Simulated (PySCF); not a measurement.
# C6H6O4: a tour of settings

Which settings matter for C6H6O4 (`CC(=O)O[C@H]1C=COC1=O`)?

The runs use PySCF 2.14.0, with density-fitted response routines of our own; the level of theory stands in each step. All values are computed, except where a source is named. Atoms count from 0, in the outputs and in this text.

### Step 1. The starting structure

16 atoms, charge 0, multiplicity 1; geometry from: GFN2-xTB.

Bonds of the start (Å): C0–C1 1.50, C1–O2 1.20, C1–O3 1.35, O3–C4 1.42, C4–C5 1.50, C5–C6 1.33, C6–O7 1.37, O7–C8 1.35, C8–O9 1.19, C8–C4 1.54, C0–H10 1.09, C0–H11 1.09, C0–H12 1.09, C4–H13 1.10, C5–H14 1.07, C6–H15 1.07.

### Step 2. Spin-spin couplings: LC-wPBE/ANO-RCC-VDZP

What the job is given:

```
{"job": {"kind": "j", "xc": "LC-wPBE", "basis": "ANO-RCC-VDZP", "scf": {"conv": 1e-06}}, "charge": 0, "multiplicity": 1}
C      2.790921    -0.710282    -0.448129
C      1.545485    -0.604584     0.380199
O      1.413320    -0.977360     1.512429
O      0.556268    -0.025378    -0.329670
C     -0.716592     0.063131     0.288457
C     -1.302387     1.440109     0.333062
C     -2.489245     1.393814    -0.257674
O     -2.813222     0.154161    -0.752261
C     -1.788512    -0.699116    -0.514873
O     -1.770343    -1.833881    -0.874068
H      2.688754    -1.570442    -1.107495
H      3.650222    -0.857682     0.198798
H      2.912394     0.178277    -1.060216
H     -0.630026    -0.381673     1.296214
H     -0.823183     2.286170     0.779822
H     -3.231454     2.153680    -0.414512
```

Method: LC-wPBE/ANO-RCC-VDZP indirect spin-spin coupling, non-relativistic, gas phase.

Started as:

```sh
$ OMP_NUM_THREADS=1 python probes_run.py task.json out
```

The driver reads the jobs from task.json and runs them one after another.

The program printed:

```text
final grid: 144312 points
cycle   1  E = -532.5977015224  dE =  2.668e+00  |g| = 1.320e+00  |ddm| = 5.891e+00
cycle   2  E = -532.4073895635  dE =  1.903e-01  |g| = 1.772e+00  |ddm| = 2.194e+00
cycle   3  E = -532.9585689644  dE = -5.512e-01  |g| = 1.623e-01  |ddm| = 1.227e+00
cycle   4  E = -532.9625143754  dE = -3.945e-03  |g| = 9.058e-02  |ddm| = 1.819e-01
cycle   5  E = -532.9640991737  dE = -1.585e-03  |g| = 1.416e-02  |ddm| = 7.843e-02
cycle   6  E = -532.9641638369  dE = -6.466e-05  |g| = 6.423e-03  |ddm| = 2.491e-02
cycle   7  E = -532.9641758684  dE = -1.203e-05  |g| = 2.025e-03  |ddm| = 8.964e-03
cycle   8  E = -532.9641776243  dE = -1.756e-06  |g| = 9.526e-04  |ddm| = 4.635e-03
cycle   9  E = -532.9641778873  dE = -2.629e-07  |g| = 2.639e-04  |ddm| = 1.391e-03
converged SCF energy = -532.9641778873

Indirect spin-spin couplings (Hz)
  i      j    bonds     total        FC       PSO       DSO        SD
  0 C   10 H    1     92.842    91.081     1.049     0.712         -
  0 C   11 H    1     98.703    97.078     0.933     0.691         -
  0 C   12 H    1     94.831    93.132     0.980     0.719         -
  0 C   13 H    4     -1.048    -0.942     0.198    -0.303         -
  0 C   15 H    6     -0.207    -0.156     0.154    -0.205         -
  1 C   10 H    2    -10.651   -10.785    -0.033     0.168         -
  1 C   11 H    2     -6.782    -6.546    -0.327     0.091         -
  1 C   12 H    2     -8.887    -8.821    -0.176     0.110         -
  1 C   13 H    3      6.111     6.520    -0.702     0.293         -
  1 C   14 H    4     -0.232    -0.200     0.018    -0.050         -
  1 C   15 H    5      0.159     0.254     0.187    -0.281         -
  2 O   10 H    3     -1.969    -2.116    -0.055     0.202         -
  2 O   11 H    3     -1.489    -1.908     0.388     0.030         -
  2 O   12 H    3     -3.517    -3.952     0.132     0.302         -
  2 O   13 H    4      1.436     1.306     0.482    -0.352         -
  2 O   15 H    6      0.176     0.117    -0.076     0.135         -
  3 O   10 H    3      0.780     0.778     0.009    -0.007         -
  3 O   11 H    3     -9.865    -9.980    -0.115     0.230         -
  3 O   12 H    3     -2.362    -2.319     0.101    -0.145         -
  3 O   13 H    2     -1.741    -1.054    -0.655    -0.032         -
  3 O   14 H    3     -1.121    -1.071    -0.031    -0.019         -
  3 O   15 H    4      0.640     0.630    -0.151     0.161         -
  4 C   10 H    4     -0.387    -0.321     0.145    -0.211         -
  4 C   11 H    4      1.782     1.896     0.201    -0.315         -
  4 C   12 H    4      0.452     0.540     0.133    -0.221         -
  4 C   13 H    1    121.409   120.101    -0.168     1.476         -
  4 C   14 H    2      5.249     5.374    -0.006    -0.119         -
  4 C   15 H    3      6.437     6.574     0.321    -0.458         -
  5 C   10 H    5      0.179     0.226     0.152    -0.198         -
  5 C   13 H    2     -7.853    -7.857    -0.080     0.084         -
  5 C   14 H    1    165.221   164.338    -0.108     0.991         -
  5 C   15 H    2     14.623    15.963    -0.820    -0.521         -
  6 C   13 H    3      9.459     9.678     0.025    -0.244         -
  6 C   14 H    2     11.517    13.176    -1.231    -0.429         -
  6 C   15 H    1    181.279   180.758    -0.485     1.006         -
  7 O   13 H    3      0.374     0.210     0.021     0.142         -
  7 O   14 H    3     -1.522    -1.913     0.078     0.313         -
  7 O   15 H    2    -23.655   -23.683    -0.092     0.120         -
  8 C   10 H    5      0.337     0.363    -0.025    -0.000         -
  8 C   11 H    5     -0.167    -0.112     0.142    -0.197         -
  8 C   12 H    5      0.187     0.201     0.074    -0.089         -
  8 C   13 H    2     -7.196    -7.430    -0.132     0.366         -
  8 C   14 H    3      8.876     8.977     0.269    -0.369         -
  8 C   15 H    3      9.128     9.392     0.269    -0.534         -
  9 O   13 H    3     -2.494    -2.436    -0.112     0.054         -
  9 O   14 H    4     -0.151    -0.269    -0.143     0.260         -
  9 O   15 H    4     -0.156    -0.426    -0.007     0.278         -
 10 H   11 H    2    -22.729   -22.354     2.238    -2.613         -
 10 H   12 H    2    -24.961   -24.645     2.160    -2.476         -
 10 H   14 H    6     -0.239    -0.037     0.655    -0.857         -
 10 H   15 H    7     -0.151     0.053     0.576    -0.780         -
 11 H   12 H    2    -17.777   -17.336     2.328    -2.768         -
 11 H   13 H    5     -0.414    -0.127     0.803    -1.089         -
 11 H   15 H    7     -0.201     0.008     0.613    -0.823         -
 12 H   13 H    5     -0.310     0.011     0.944    -1.265         -
 13 H   14 H    3      4.786     4.831     0.507    -0.552         -
 13 H   15 H    4     -5.828    -5.329     1.220    -1.719         -
 14 H   15 H    3      6.162     6.559     0.750    -1.147         -
```

Run time: 75 s. Hardware: 1 thread of Arm Neoverse V2, shared host; peak memory 0.87 GiB.


A choice of the couplings up to four bonds, sorted by the number of bonds, with means over like pairs; isotopes 13C, 1H, 17O:

```tsv
pair	bonds	J (Hz)	Fermi contact (Hz)	dihedral (°)
C6–H15	1	181.3	180.8	–
C5–H14	1	165.2	164.3	–
C4–H13	1	121.4	120.1	–
C0–H10	1	95.5	93.8	–
O7–H15	2	-23.7	-23.7	–
H10–H11	2	-21.8	-21.4	–
C5–H15	2	14.6	16.0	–
C6–H14	2	11.5	13.2	–
C1–H10	2	-8.8	-8.7	–
C5–H13	2	-7.9	-7.9	–
C8–H13	2	-7.2	-7.4	–
C4–H14	2	5.2	5.4	–
O3–H13	2	-1.7	-1.1	–
C6–H13	3	9.5	9.7	-113
C8–H15	3	9.1	9.4	179
C8–H14	3	8.9	9.0	-177
C4–H15	3	6.4	6.6	179
H14–H15	3	6.2	6.6	-1
C1–H13	3	6.1	6.5	1
H13–H14	3	4.8	4.8	66
O3–H10	3	-3.8	-3.8	–
O9–H13	3	-2.5	-2.4	-65
H13–H15	4	-5.8	-5.3	–
O2–H13	4	1.4	1.3	–
C0–H13	4	-1.0	-0.9	–
```

Means hide unlike values in this fixed geometry: O3–H10 from -9.9 to 0.8 Hz. They hold only if the pairs exchange fast.

The spin-dipole term was not solved, so all couplings lack that part.

The response was solved for the nuclei of H alone, so couplings that need other nuclei can be missing.

Quadrupole couplings from the field gradients of the same density:

```tsv
atom	isotope	eQq/h (MHz)	η
O3	17O	-10.6	0.42
O9	17O	9.871	0.19
O7	17O	-9.539	0.43
O2	17O	9.472	0.07
```

### Step 3. TDDFT and polarisability: PBE0/def2-SVPD

The job, as its differences from that of step 2:

```diff
@@ -1,2 +1,2 @@
-{"job": {"kind": "j", "xc": "LC-wPBE", "basis": "ANO-RCC-VDZP", "scf": {"conv": 1e-06}}, "charge": 0, "multiplicity": 1}
+{"job": {"kind": "uv", "xc": "PBE0", "basis": "def2-SVPD", "nstates": 3, "ntriplets": 2, "tda": false, "scf": {"guess": "sap"}}, "charge": 0, "multiplicity": 1}
 C      2.790921    -0.710282    -0.448129
```

Level: TDDFT PBE0/def2-SVPD, vertical, gas phase, core orbitals frozen in the response.

The program printed:

```text
final grid: 144312 points
cycle   1  E = -506.6392152317  dE =  2.207e+01  |g| = 7.814e+00  |ddm| = 7.386e+02
cycle   2  E = -419.9760111367  dE =  8.666e+01  |g| = 1.870e+01  |ddm| = 7.554e+02
cycle   3  E = -501.3082448064  dE = -8.133e+01  |g| = 9.018e+00  |ddm| = 2.146e+02
cycle   4  E = -522.8468115166  dE = -2.154e+01  |g| = 5.387e+00  |ddm| = 1.567e+01
cycle   5  E = -525.7844568576  dE = -2.938e+00  |g| = 5.071e+00  |ddm| = 1.273e+01
cycle   6  E = -531.8053603110  dE = -6.021e+00  |g| = 1.200e+00  |ddm| = 9.105e+00
cycle   7  E = -531.7825461882  dE =  2.281e-02  |g| = 1.395e+00  |ddm| = 3.945e+00
cycle   8  E = -532.1776490578  dE = -3.951e-01  |g| = 2.594e-01  |ddm| = 2.082e+00
cycle   9  E = -532.1855146296  dE = -7.866e-03  |g| = 1.729e-01  |ddm| = 4.818e-01
cycle  10  E = -532.1911317771  dE = -5.617e-03  |g| = 5.090e-02  |ddm| = 2.601e-01
cycle  11  E = -532.1916356312  dE = -5.039e-04  |g| = 1.218e-02  |ddm| = 7.711e-02
cycle  12  E = -532.1916609516  dE = -2.532e-05  |g| = 6.116e-03  |ddm| = 2.461e-02
cycle  13  E = -532.1916681061  dE = -7.154e-06  |g| = 1.586e-03  |ddm| = 1.016e-02
cycle  14  E = -532.1916686380  dE = -5.319e-07  |g| = 5.273e-04  |ddm| = 3.321e-03
cycle  15  E = -532.1916686893  dE = -5.136e-08  |g| = 2.296e-04  |ddm| = 1.008e-03
cycle  16  E = -532.1916687023  dE = -1.301e-08  |g| = 3.870e-05  |ddm| = 4.902e-04
cycle  17  E = -532.1916687026  dE = -2.494e-10  |g| = 2.778e-05  |ddm| = 1.304e-04
converged SCF energy = -532.1916687026

Static polarisability (au): isotropic 80.663, principal 64.267 76.625 101.097

Singlet excitations
state   eV       nm        f      main configurations
  1   5.1293    241.7   0.00806   H-1->L 0.67, H->L 0.24
  2   5.4316    228.3   0.07091   H->L 0.71, H-1->L 0.21
  3   5.9792    207.4   0.00279   H-2->L+1 0.59, H->L+1 0.30

Triplet excitations (Tamm-Dancoff, eV): 3.8769 4.6839
```

Wall time 64 s (1 thread of Arm Neoverse V2, shared host); peak memory 0.99 GiB.

The orbitals next to the gap, with their largest atomic shares:

```tsv
orbital	eV	atoms
HOMO−3	-9.73	O3 33 %, O2 31 %, O9 17 %
HOMO−2	-8.68	O2 59 %, O3 9 %, C0 8 %
HOMO−1	-8.44	O9 48 %, C4 10 %, C8 10 %
HOMO	-7.73	C5 29 %, C6 22 %, O7 18 %
LUMO	-1.31	C8 21 %, C6 19 %, O9 18 %
LUMO+1	-0.21	C1 34 %, O2 27 %, O3 11 %
LUMO+2	0.39	C5 19 %, C8 15 %, C6 15 %
```

With each of the 3 states as a Gaussian band of 0.4 eV half-width at 1/e, the curve within the window shown has maxima at 229 nm (ε 3,100) L/(mol cm). Beyond the last state computed it falls off for lack of states. The curve at chosen wavelengths:

(nm, ε (L/mol/cm)): (197, 97), (200, 169), (203, 290), (206, 482), (209, 766), (212, 1148), (215, 1607), (218, 2093), (221, 2539), (224, 2877), (227, 3055), (230, 3056), (233, 2894), (237, 2491), (240, 2114), (243, 1725), (246, 1359), (249, 1038), (252, 771), (255, 559), (258, 396), (261, 275), (264, 188), (267, 126), (270, 83), (273, 54)

Leading natural transition orbitals of singlet state 2: the hole lies on C5 29 %; O7, O9 about 18 % each; C6 19 %; the particle on C8 34 %; O9 21 %; C6 9 %.

Leading natural transition orbitals of singlet state 1: the hole lies on O9 54 %; O7 10 %; C4 9 %; the particle on C8 36 %; O9 23 %; C6 9 %.

Further results of this job:

```tsv
property	computed
dipole moment (D)	3.93
polarisability (Å³)	11.95
HOMO–LUMO gap (eV)	6.42
−ε(HOMO) (eV)	7.73
```

Orbitals, density, ELF and potential are computed afterwards from the orbital file.

Frontier orbitals at PBE0/def2-SVPD, with the share of their density that lies nearest to each atom:

```tsv
orbital	energy (eV)	lies on
HOMO	-7.73	C5 30 %; C6 22 %; O7 17 %
LUMO	-1.31	C8 25 %; O9 17 %; C6 16 %
```

ELF in a plane through or near 7 of the atoms.

Ten even steps from ' ' (0.00) to '@' (1.00):
```
                                                        
                                                        
                                                        
                                ....                    
                              ##@@@@%%..                
                            ..%%@@@@@@--                
          ....                **@@@@%%::                
      ..**%%**::......  ....  --##++++==::--==--        
      **@@@@@@##==**====++++::##%%..##%%**####++..      
      **@@@@@@####%%--######++..%%****++++++==::        
      ::##%%##++##%%::######==::++--..====::            
          ..--==--------==----%%@@**++##%%++            
            ----..            ==::..**##%%##::          
            ....            ==##%%**--::++++..          
                          ++%%##::##::                  
                          ==%%%%%%%%++                  
                          ..==**##**--                  
                              ......                    
                                                        
                                                        
```
The map spans 12.7 Å across and 10.1 Å up, centred on the molecule. Atoms in the plane (x, y in Å): C1 (-1.7, 0.1), C4 (0.7, -0.1), C5 (1.7, 1.0), C8 (1.5, -1.3), O9 (1.1, -2.5), H11 (-3.7, 0.5), H14 (1.5, 2.1).

log10 of the density (e/Å³) in the same plane.

Ten even steps from ' ' (-4.0) to '@' (1.1):
```
                                                        
                                                        
                                  ..                    
                            ..::----::::..              
                          ..--==++++==--::..            
        ....::::::::......::==++**##**==--::::..        
      ..::------------------==**##%%##**++==----::      
    ..--==++++++++++++++++++++**##%%####**++++==::..    
    ::==++**################**##%%@@%%%%####++==--..    
    ::==++##%%##%%%%@@%%%%%%%%%%%%##########++==--..    
    ::--++**######%%%%%%%%%%%%@@%%########**++--::..    
    ..::--==****************####%%%%##%%%%**==--..      
      ..::--==++++========++**##%%@@######**==::..      
        ..::--------------++**%%%%%%##****++--::        
          ....::......::--++##@@@@%%**++==--::..        
                      ..--++##%%%%##++==--::..          
                      ..::--++******==--::..            
                        ..::--====----::..              
                            ..::::::..                  
                                                        
```
The map spans 12.7 Å across and 10.1 Å up, centred on the molecule. Atoms in the plane (x, y in Å): C1 (-1.7, 0.1), C4 (0.7, -0.1), C5 (1.7, 1.0), C8 (1.5, -1.3), O9 (1.1, -2.5), H11 (-3.7, 0.5), H14 (1.5, 2.1).

On the surface of density 0.002 e/bohr³ the electrostatic potential runs from -1.54 V near O9 to 1.53 V near H15.

### Step 4. J couplings: B97-2/3-21G in chloroform

The job, as its differences from that of step 3:

```diff
@@ -1,2 +1,2 @@
-{"job": {"kind": "uv", "xc": "PBE0", "basis": "def2-SVPD", "nstates": 3, "ntriplets": 2, "tda": false, "scf": {"guess": "sap"}}, "charge": 0, "multiplicity": 1}
+{"job": {"kind": "j", "xc": "B97-2", "basis": "3-21G", "solvent": "chloroform"}, "charge": 0, "multiplicity": 1}
 C      2.790921    -0.710282    -0.448129
```

Level: B97-2/3-21G indirect spin-spin coupling, non-relativistic, IEF-PCM chloroform.

The program printed:

```text
coarse grid: 14584 points
cycle   1  E = -529.6481222319  dE =  2.012e+00  |g| = 1.211e+00  |ddm| = 4.476e+00
cycle   2  E = -528.8953854981  dE =  7.527e-01  |g| = 2.314e+00  |ddm| = 3.185e+00
cycle   3  E = -529.9186939020  dE = -1.023e+00  |g| = 3.487e-01  |ddm| = 2.351e+00
cycle   4  E = -529.9406493942  dE = -2.196e-02  |g| = 9.367e-02  |ddm| = 3.569e-01
cycle   5  E = -529.9420395894  dE = -1.390e-03  |g| = 2.390e-02  |ddm| = 7.556e-02
cycle   6  E = -529.9421585167  dE = -1.189e-04  |g| = 8.222e-03  |ddm| = 2.793e-02
cycle   7  E = -529.9421706147  dE = -1.210e-05  |g| = 3.137e-03  |ddm| = 8.320e-03
cycle   8  E = -529.9421724204  dE = -1.806e-06  |g| = 8.220e-04  |ddm| = 3.083e-03
final grid: 144312 points
cycle   9  E = -530.0008710577  dE = -1.609e-05  |g| = 9.056e-03  |ddm| = 2.118e-02
cycle  10  E = -530.0008491911  dE =  2.187e-05  |g| = 1.416e-02  |ddm| = 2.007e-02
cycle  11  E = -530.0008858421  dE = -3.665e-05  |g| = 1.555e-03  |ddm| = 1.286e-02
cycle  12  E = -530.0008863074  dE = -4.652e-07  |g| = 2.227e-04  |ddm| = 1.395e-03
cycle  13  E = -530.0008863153  dE = -7.965e-09  |g| = 9.843e-05  |ddm| = 2.705e-04
cycle  14  E = -530.0008863171  dE = -1.811e-09  |g| = 3.367e-05  |ddm| = 1.097e-04
cycle  15  E = -530.0008863174  dE = -2.597e-10  |g| = 4.737e-06  |ddm| = 3.650e-05
converged SCF energy = -530.0008863174

Indirect spin-spin couplings (Hz)
  i      j    bonds     total        FC       PSO       DSO        SD
  0 C   10 H    1     96.918    94.983     1.136     0.799         -
  0 C   11 H    1    101.060    99.200     1.087     0.772         -
  0 C   12 H    1     98.733    96.838     1.094     0.802         -
  0 C   13 H    4     -0.935    -0.740     0.101    -0.297         -
  0 C   15 H    6     -0.228    -0.101     0.075    -0.202         -
  1 C   10 H    2     -5.288    -5.436    -0.030     0.177         -
  1 C   11 H    2     -3.408    -3.243    -0.266     0.101         -
  1 C   12 H    2     -5.131    -5.154    -0.097     0.121         -
  1 C   13 H    3      3.485     3.768    -0.592     0.310         -
  1 C   14 H    4     -0.185    -0.127    -0.013    -0.045         -
  2 O   10 H    3     -1.250    -1.554     0.126     0.178         -
  2 O   11 H    3     -0.192    -0.650     0.447     0.011         -
  2 O   12 H    3     -1.276    -1.740     0.186     0.278         -
  2 O   13 H    4      1.187     1.161     0.377    -0.350         -
  2 O   15 H    6      0.166     0.047    -0.012     0.131         -
  3 O   10 H    3      0.721     0.663     0.068    -0.010         -
  3 O   11 H    3     -5.584    -5.793    -0.012     0.220         -
  3 O   12 H    3     -0.307    -0.284     0.115    -0.138         -
  3 O   13 H    2     -3.159    -2.757    -0.326    -0.076         -
  3 O   14 H    3     -0.203    -0.129    -0.049    -0.025         -
  4 C   10 H    4     -0.420    -0.275     0.061    -0.206         -
  4 C   11 H    4      1.431     1.646     0.093    -0.308         -
  4 C   12 H    4      0.169     0.336     0.049    -0.216         -
  4 C   13 H    1    112.840   111.123     0.176     1.541         -
  4 C   14 H    2      0.122     0.248    -0.025    -0.101         -
  4 C   15 H    3      2.995     3.303     0.135    -0.443         -
  5 C   13 H    2     -6.441    -6.531    -0.014     0.105         -
  5 C   14 H    1    126.105   124.749     0.286     1.069         -
  5 C   15 H    2      1.162     2.440    -0.787    -0.491         -
  6 C   10 H    6     -0.174    -0.053     0.060    -0.181         -
  6 C   13 H    3      6.072     6.341    -0.042    -0.227         -
  6 C   14 H    2      1.429     2.903    -1.068    -0.407         -
  6 C   15 H    1    136.629   135.645    -0.102     1.085         -
  7 O   13 H    3      0.706     0.426     0.162     0.119         -
  7 O   14 H    3      0.277    -0.233     0.219     0.290         -
  7 O   15 H    2    -13.203   -13.351     0.052     0.096         -
  8 C   10 H    5      0.253     0.286    -0.032    -0.001         -
  8 C   11 H    5     -0.210    -0.086     0.070    -0.195         -
  8 C   13 H    2     -3.242    -3.557    -0.060     0.374         -
  8 C   14 H    3      4.594     4.808     0.148    -0.362         -
  8 C   15 H    3      5.272     5.729     0.063    -0.520         -
  9 O   13 H    3     -1.913    -1.999     0.054     0.032         -
  9 O   15 H    4      0.323    -0.067     0.127     0.263         -
 10 H   11 H    2    -13.464   -12.196     1.129    -2.397         -
 10 H   12 H    2    -14.777   -13.652     1.131    -2.256         -
 10 H   13 H    5     -0.528     0.095     0.347    -0.970         -
 10 H   14 H    6     -0.544    -0.026     0.324    -0.842         -
 10 H   15 H    7     -0.452     0.046     0.270    -0.768         -
 11 H   12 H    2    -10.837    -9.397     1.113    -2.552         -
 11 H   13 H    5     -0.793    -0.115     0.395    -1.072         -
 11 H   14 H    6     -0.329    -0.001     0.197    -0.525         -
 11 H   15 H    7     -0.498     0.011     0.300    -0.809         -
 12 H   13 H    5     -0.734     0.038     0.467    -1.240         -
 12 H   15 H    7     -0.352     0.010     0.187    -0.549         -
 13 H   14 H    3      2.129     2.381     0.231    -0.483         -
 13 H   15 H    4     -3.350    -2.266     0.581    -1.666         -
 14 H   15 H    3      2.927     3.778     0.219    -1.071         -
```

It took 9.7 s on 1 thread of Arm Neoverse V2, shared host; peak memory 0.71 GiB.

The basis is not made for couplings: without tight functions at the nuclei these values are rough.

In short: J(C6,H15) 136.6 Hz, J(C5,H14) 126.1 Hz, J(C4,H13) 112.8 Hz (means over like pairs).

(Part 1 of 2 ends here.)
